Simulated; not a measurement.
# CH5FOSi (SMILES CO[SiH2]F) at HF/3-21G

Aim: the vertical ionisation energy of CH5FOSi at HF/3-21G, from 2 runs. 

The results are computed with an electronic-structure code.

128 further runs of the same task are left out: 128 set aside as unsound or not needed. Runs told in other sessions of the task aren't counted.

### Step 1. The molecule

CH5FOSi has 9 atoms, charge 0, and is taken as a singlet. As SMILES, `CO[SiH2]F`. The coordinates come from a PBE0-D4/def2-TZVP relaxation. This is one conformer, not always the lowest.

Bond lengths: C1–O2 1.412 Å, O2–Si3 1.623 Å, Si3–F4 1.598 Å, C1–H5 1.094 Å, C1–H6 1.091 Å, C1–H7 1.096 Å, Si3–H8 1.474 Å, Si3–H9 1.483 Å. Some angles: C1–O2–Si3 125.2°, O2–Si3–F4 111.1°, O2–C1–H5 110.6°, O2–C1–H6 108.3°, O2–C1–H7 111.7°, O2–Si3–H8 106.8°, O2–Si3–H9 110.6°, F4–Si3–H8 108.2°, F4–Si3–H9 105.9°, H5–C1–H6 108.8°.

### Step 2. A single-point energy at HF/3-21G

Input file in.yaml:

```yaml
basis:
  gaussian: {orbitals: 3-21G.json}
crystal:
  periodic: [false, false, false]
  atoms:
    - {symbol: C, position_ang: [-0.280200, 1.150700, -0.688400]}
    - {symbol: O, position_ang: [-0.743600, -0.064200, -0.138000]}
    - {symbol: Si, position_ang: [0.168900, -1.127700, 0.679900]}
    - {symbol: F, position_ang: [1.202000, -1.865200, -0.290100]}
    - {symbol: H, position_ang: [0.189600, 0.979000, -1.660800]}
    - {symbol: H, position_ang: [-1.135900, 1.813600, -0.823000]}
    - {symbol: H, position_ang: [0.443400, 1.643500, -0.029000]}
    - {symbol: H, position_ang: [-0.748200, -2.141700, 1.231900]}
    - {symbol: H, position_ang: [0.992400, -0.434200, 1.700300]}
total_charge: 0
hamiltonian: {xc: hf}
output: {orbitals: {seedname: orbitals}}
accuracy: high
```

The basis set 3-21G is read from a file made from the Basis Set Exchange's data (not shown).

Run with:

```bash
dft run in.yaml --threads 1 --pin off --max-ram 3480MiB --events-out events.jsonl --progress --plain --runs-dir runs
```

Standard output:

```text
Warning: RAYON_NUM_THREADS=1 ignored (pool sized by the plan → 1); use --threads N
Functional definition: HF
  name "HF"
  exchange = exact_x
  correlation = 0
1139 factors; integrals over basis functions are off by at most 9.9e-9 eV
mean field evaluation 1: about -13641.1201 eV, gradient 3.3e1 eV
mean field evaluation 2: about -13641.4608 eV, gradient 3.4e1 eV
mean field evaluation 4: about -13643.5391 eV, gradient 1.9e0 eV
mean field evaluation 8: about -13643.5636 eV, gradient 1.8e-1 eV
mean field evaluation 16: about -13643.5637 eV, gradient 3.4e-8 eV
mean field -13643.56372991 eV, -501.3917191347 hartree, gradient 3.4e-8 eV, S^2 0.000000; 0 other end points of the search recorded, 0 dependent functions left out
reference -13643.56372991 eV, -501.3917191347 hartree; 21, 21 occupied and 29, 29 virtual orbitals, 1139 factors
Total energy: -13643.56372991 eV, -501.3917191347 hartree
```

It took 0.59 s on 1 thread of Arm Neoverse V2, shared host; peak memory 0.1 GiB.

### Step 3. The doublet cation at the same level

Input file input.yaml:

```yaml
crystal:
  periodic: [false, false, false]
  atoms:
    - {symbol: C, position_ang: [-0.280200, 1.150700, -0.688400]}
    - {symbol: O, position_ang: [-0.743600, -0.064200, -0.138000]}
    - {symbol: Si, position_ang: [0.168900, -1.127700, 0.679900]}
    - {symbol: F, position_ang: [1.202000, -1.865200, -0.290100]}
    - {symbol: H, position_ang: [0.189600, 0.979000, -1.660800]}
    - {symbol: H, position_ang: [-1.135900, 1.813600, -0.823000]}
    - {symbol: H, position_ang: [0.443400, 1.643500, -0.029000]}
    - {symbol: H, position_ang: [-0.748200, -2.141700, 1.231900]}
    - {symbol: H, position_ang: [0.992400, -0.434200, 1.700300]}
basis:
  gaussian: {orbitals: 3-21G.json}
output: {orbitals: {seedname: orbitals}}
magnetization: {spin_polarized: true, initial_magnetization: 1}
accuracy: high
hamiltonian: {xc: hf}
total_charge: 1
```

The basis set 3-21G is read from a file made from the Basis Set Exchange's data (not shown).

Run with:

```bash
dft run input.yaml --threads 1 --pin off --max-ram 3480MiB --events-out events.jsonl --progress --plain --runs-dir runs
```

Standard output:

```text
Warning: RAYON_NUM_THREADS=1 ignored (pool sized by the plan → 1); use --threads N
[... 4 set-up lines as earlier in the session ...]
1138 factors; integrals over basis functions are off by at most 9.9e-9 eV
mean field evaluation 1: about -13625.4594 eV, gradient 4.0e1 eV
mean field evaluation 2: about -13625.4507 eV, gradient 4.0e1 eV
mean field evaluation 4: about -13631.6914 eV, gradient 3.5e0 eV
mean field evaluation 8: about -13631.8095 eV, gradient 2.4e0 eV
mean field evaluation 16: about -13633.4618 eV, gradient 4.3e-2 eV
mean field evaluation 32: about -13632.8989 eV, gradient 2.6e0 eV
mean field evaluation 64: about -13633.2878 eV, gradient 2.1e0 eV
mean field evaluation 96: about -13633.1114 eV, gradient 3.8e0 eV
mean field evaluation 128: about -13633.4478 eV, gradient 9.2e-1 eV
mean field -13633.46186741 eV, -501.0204825351 hartree, gradient 1.2e-8 eV, S^2 0.758164; 3 other end points of the search recorded, 0 dependent functions left out
reference -13633.46186741 eV, -501.0204825351 hartree; 21, 20 occupied and 29, 30 virtual orbitals, 1138 factors
Total energy: -13633.46186741 eV, -501.0204825351 hartree
```

Wall time 2.2 s (1 thread of Arm Neoverse V2, shared host); peak memory 0.13 GiB.

### Step 4. Results

At HF/3-21G:

| quantity | value |
| --- | --- |
| singlet CH5FOSi: total energy | -501.39172 Eh |
| singlet CH5FOSi: HOMO energy | -12.40 eV |
| singlet CH5FOSi: LUMO energy | 5.33 eV |
| singlet CH5FOSi: HOMO–LUMO gap | 17.73 eV |
| doublet cation: total energy | -501.02048 Eh |
| doublet cation: HOMO energy (highest over α and β) | -18.83 eV |
| doublet cation: LUMO energy (lowest over α and β) | -7.78 eV |
| doublet cation: ⟨S²⟩ | 0.758 |
| vertical ionisation energy (to the doublet cation) | 10.102 eV |

In words: Removing an electron at fixed nuclei costs 10.10 eV (975 kJ/mol). The negative HOMO energy of the first species, 12.40 eV, lies 2.30 eV above that difference.
